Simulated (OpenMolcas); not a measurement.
# Re⁴⁺ with 4 ligands (chloride): CASSCF and CASPT2 levels and susceptibility, part 2 of 2

Which state of Re⁴⁺ lies lowest among these ligands, how large is the field, and what χT follows?

OpenMolcas 26.06; ANO-RCC-VDZP, DKH2, active space 3 electrons in 5 orbitals (5d), orbitals: per spin and parity. Surroundings: 4 ligands (chloride) in tetrahedron coordination (Td) at 2.16 Å. Ligand basis ANO-RCC-VDZP.

## 6. CASPT2: IPEA 0.25, imaginary shift 0.1 (44 orbitals frozen, the lowest in energy)

The input, a.inp:

```
>>> COPY JOB001 $Project.JobIph
&CASPT2
Multistate=10 1 2 3 4 5 6 7 8 9 10
NoMult
Frozen=44
IPEA=0.25
Imaginary=0.1
MaxIter=60
WThr=0.0 0.3 0.05
PrWF=0.5
NoMix
>>> COPY JOB002 $Project.JobIph
&CASPT2
Multistate=40 1 2 3 4 5 6 7 8 9 10 11 12 13 14 15 16 17 18 19 20 21 22
23 24 25 26 27 28 29 30 31 32 33 34 35 36 37 38 39 40
NoMult
Frozen=44
IPEA=0.25
Imaginary=0.1
MaxIter=60
WThr=0.0 0.3 0.05
PrWF=0.5
NoMix
```

The log of the run:

```text
Orbital specifications:
      -----------------------

      Symmetry species                           1
                                                 a
      Frozen orbitals                           44
      Inactive orbitals                         26
      Active orbitals                            5
      Secondary orbitals                        65
      Deleted orbitals                           0
      Number of basis functions                140
Type of calculation                        SS-CASPT2
      Fock operator                              state-specific
      IPEA shift                                 0.25
      Real shift                                 0.00
      Imaginary shift                            0.10
      The input orbitals will be transformed to quasi-canonical
Reference energy:      -18520.3952150571
      E2 (Non-variational):      -1.5327931583
      Shift correction:          -0.0019946045
      E2 (Variational):          -1.5347877627
      Total energy:          -18521.9300028199
      Residual norm:              0.0000004345
      Reference weight:           0.69778
      Contributions to the CASPT2 correlation energy
      Active & Virtual Only:         -0.0083155619
      One Inactive Excited:          -0.1948333221
      Two Inactive Excited:          -1.3296442743
Reference energy:      -18520.3952150571
      E2 (Non-variational):      -1.5329229165
      Shift correction:          -0.0019962478
      E2 (Variational):          -1.5349191643
      Total energy:          -18521.9301342214
      Residual norm:              0.0000004368
      Reference weight:           0.69772
      Contributions to the CASPT2 correlation energy
      Active & Virtual Only:         -0.0083914957
      One Inactive Excited:          -0.1948532402
      Two Inactive Excited:          -1.3296781806
::    CASPT2 Root  1     Total energy: -18521.93000282
::    CASPT2 Root  2     Total energy: -18521.93013422
::    CASPT2 Root  3     Total energy: -18521.92999463
::    CASPT2 Root  4     Total energy: -18521.87601867
::    CASPT2 Root  5     Total energy: -18521.87664177
::    CASPT2 Root  6     Total energy: -18521.87603246
::    CASPT2 Root  7     Total energy: -18521.85494376
::    CASPT2 Root  8     Total energy: -18521.85493007
::    CASPT2 Root  9     Total energy: -18521.85434731
::    CASPT2 Root 10     Total energy: -18521.81274067
Orbital specifications:
      -----------------------

      Symmetry species                           1
                                                 a
      Frozen orbitals                           44
      Inactive orbitals                         26
      Active orbitals                            5
      Secondary orbitals                        65
      Deleted orbitals                           0
      Number of basis functions                140
Type of calculation                        SS-CASPT2
      Fock operator                              state-specific
      IPEA shift                                 0.25
      Real shift                                 0.00
      Imaginary shift                            0.10
      The input orbitals will be transformed to quasi-canonical
Reference energy:      -18520.4017666096
      E2 (Non-variational):      -1.5390962954
      Shift correction:          -0.0019442751
      E2 (Variational):          -1.5410405705
      Total energy:          -18521.9428071801
      Residual norm:              0.0000006347
      Reference weight:           0.69847
      Contributions to the CASPT2 correlation energy
      Active & Virtual Only:         -0.0111563678
      One Inactive Excited:          -0.1924429170
      Two Inactive Excited:          -1.3354970106
Reference energy:      -18520.4017666095
      E2 (Non-variational):      -1.5390375645
      Shift correction:          -0.0019409843
      E2 (Variational):          -1.5409785488
      Total energy:          -18521.9427451583
      Residual norm:              0.0000006389
      Reference weight:           0.69854
      Contributions to the CASPT2 correlation energy
      Active & Virtual Only:         -0.0110786053
      One Inactive Excited:          -0.1924628082
      Two Inactive Excited:          -1.3354961511
::    CASPT2 Root  1     Total energy: -18521.94280718
::    CASPT2 Root  2     Total energy: -18521.94274516
::    CASPT2 Root  3     Total energy: -18521.90239181
::    CASPT2 Root  4     Total energy: -18521.90231751
::    CASPT2 Root  5     Total energy: -18521.90223753
::    CASPT2 Root  6     Total energy: -18521.89567514
::    CASPT2 Root  7     Total energy: -18521.89579088
::    CASPT2 Root  8     Total energy: -18521.89650796
::    CASPT2 Root  9     Total energy: -18521.88760133
::    CASPT2 Root 10     Total energy: -18521.88918553
::    CASPT2 Root 11     Total energy: -18521.88919090
::    CASPT2 Root 12     Total energy: -18521.85831373
::    CASPT2 Root 13     Total energy: -18521.86137440
::    CASPT2 Root 14     Total energy: -18521.86148432
::    CASPT2 Root 15     Total energy: -18521.86140188
::    CASPT2 Root 16     Total energy: -18521.84878659
::    CASPT2 Root 17     Total energy: -18521.84825143
::    CASPT2 Root 18     Total energy: -18521.84290307
::    CASPT2 Root 19     Total energy: -18521.84286431
::    CASPT2 Root 20     Total energy: -18521.84223153
::    CASPT2 Root 21     Total energy: -18521.83907427
::    CASPT2 Root 22     Total energy: -18521.83873552
::    CASPT2 Root 23     Total energy: -18521.83864148
::    CASPT2 Root 24     Total energy: -18521.82841751
::    CASPT2 Root 25     Total energy: -18521.82847891
::    CASPT2 Root 26     Total energy: -18521.82843911
::    CASPT2 Root 27     Total energy: -18521.83060779
::    CASPT2 Root 28     Total energy: -18521.82666346
::    CASPT2 Root 29     Total energy: -18521.82639432
::    CASPT2 Root 30     Total energy: -18521.82651565
```

Time for this run: 6.3 min (1 thread of Arm Neoverse V2, shared host).

SS-CASPT2: lowest energy less the reference's lowest, -1.5410 hartree; reference weights 0.680 to 0.699.

Spin-free states, with their symmetry labels:

| state | degeneracy | E (cm-1) |
| --- | --- | --- |
| 2E | 2 | 0 |
| 4T1 | 3 | 2794 |
| doublet | 3 | 8880 |
| doublet | 3 | 10268 |
| doublet | 3 | 11877 |
| 4T2 | 3 | 14605 |
| doublet | 3 | 17856 |
| doublet | 1 | 18537 |
| 4T1 | 3 | 19322 |
| 2E | 2 | 20687 |
| doublet | 3 | 21972 |
| doublet | 3 | 22816 |
| doublet | 1 | 24618 |
| doublet | 3 | 25093 |
| doublet | 3 | 25514 |
| 4A2 | 1 | 28539 |
| 2E | 2 | 30410 |
| doublet | 3 | 33306 |
| 2E | 2 | 37293 |
| doublet | 3 | 40783 |

With spin-orbit coupling:

| E (cm-1) | Degeneracy | Label | 2S+1 | g |
| --- | --- | --- | --- | --- |
| 0 | 4 | Γ8 | 2 |  |
| 4980 | 2 |  | 4 | 1.95 1.95 1.95 |
| 5980 | 4 | Γ8 | 4 |  |
| 6690 | 4 | Γ8 | 4 |  |
| 6990 | 2 |  | 4 | 3.10 3.10 3.10 |
| 11070 | 2 |  | 2 | 0.22 0.22 0.22 |
| 11620 | 4 | Γ8 | 2 |  |
| 12040 | 4 | Γ8 | 2 |  |
| 12090 | 2 |  | 2 | 0.52 0.52 0.52 |
| 13750 | 2 |  | 2 | 0.02 0.02 0.02 |
| 14100 | 4 | Γ8 | 2 |  |
| 18720 | 2 |  | 4 | 3.05 3.05 3.05 |
| 19060 | 4 | Γ8 | 4 |  |
| 19080 | 2 |  | 4 | 1.64 1.64 1.64 |
| 19680 | 4 | Γ8 | 4 |  |
| 20430 | 2 |  | 2 | 1.28 1.28 1.28 |
| 20620 | 4 | Γ8 | 2 |  |
| 22200 | 2 |  | 2 | 2.39 2.39 2.39 |
| 22810 | 2 |  | 2 | 2.09 2.09 2.09 |
| 23430 | 4 | Γ8 | 4 |  |
| 23880 | 4 | Γ8 | 4 |  |
| 24240 | 2 |  | 4 | 2.04 2.04 2.04 |
| 24680 | 4 | Γ8 | 2 |  |
| 25480 | 4 | Γ8 | 2 |  |

Powder χT (cm³ K/mol): 0.31 at 2 K, 0.31 at 5 K, 0.31 at 10 K, 0.31 at 20 K, 0.32 at 50 K, 0.32 at 100 K, 0.33 at 150 K, 0.33 at 200 K, 0.34 at 250 K, 0.35 at 300 K.

A ligand-field fit to the states below 45000 cm-1 gives 10Dq = -11624 cm-1, B = 367 cm-1 and C = 1439 cm-1 (C/B = 3.92), with a deviation of 691 cm-1.

## 7. The methods side by side

A. CASSCF
B. SS-CASPT2, IPEA 0.25, imaginary shift 0.1 (44 orbitals frozen, the lowest in energy)

| method | ground state | first state of that spin (cm-1) | first gap with spin-orbit (cm-1) | χT at 300 K |
| --- | --- | --- | --- | --- |
| A | 2E | doublet 10050 | 4121.7 | 0.43 |
| B | 2E | doublet 8880 | 4977.1 | 0.35 |

## 8. What came out

This closing draws on all 2 parts.

| quantity | value |
| --- | --- |
| method | SS-CASPT2, IPEA 0.25, imaginary shift 0.1 (44 orbitals frozen, the lowest in energy) |
| spin-free ground state | 2E, 2-fold in its orbital part |
| first state of the same spin within the active space | doublet at 8880 cm⁻¹ |
| lowest level | 4-fold Γ8 |
| next level | 4977.1 cm⁻¹ |
| χT at 300 K | 0.35 cm³ K/mol |
| effective moment at 300 K | 1.67 μB |

Cost by method:

| method | time of its own steps | time with the reference |
| --- | --- | --- |
| A. CASSCF | 56 s | 56 s |
| B. SS-CASPT2, IPEA 0.25, imaginary shift 0.1 (44 orbitals frozen, the lowest in energy) | 6.3 min | 7.2 min |

Times are of one thread on a shared host.

The spin-free ground state (2E) is 2-fold and has less than the highest spin computed. χT at 300 K is 0.35, against 0.38 cm³ K/mol for the spin alone; near agreement at one temperature doesn't show that the orbital moment is quenched. A ligand-field fit to the states below 45000 cm-1 gives 10Dq = -11624 cm-1, B = 367 cm-1 and C = 1439 cm-1 (C/B = 3.92), with a deviation of 691 cm-1. CASPT2 does not keep the components of a term degenerate, and the means are used. An orbital doublet at a regular site is open to a Jahn-Teller distortion, which this geometry leaves out. The frozen orbitals are chosen by energy, so an outer shell of the metal can be frozen while a deeper shell elsewhere is correlated. The bonds are covalent and no ligand orbital is active, so the numbers are rough.
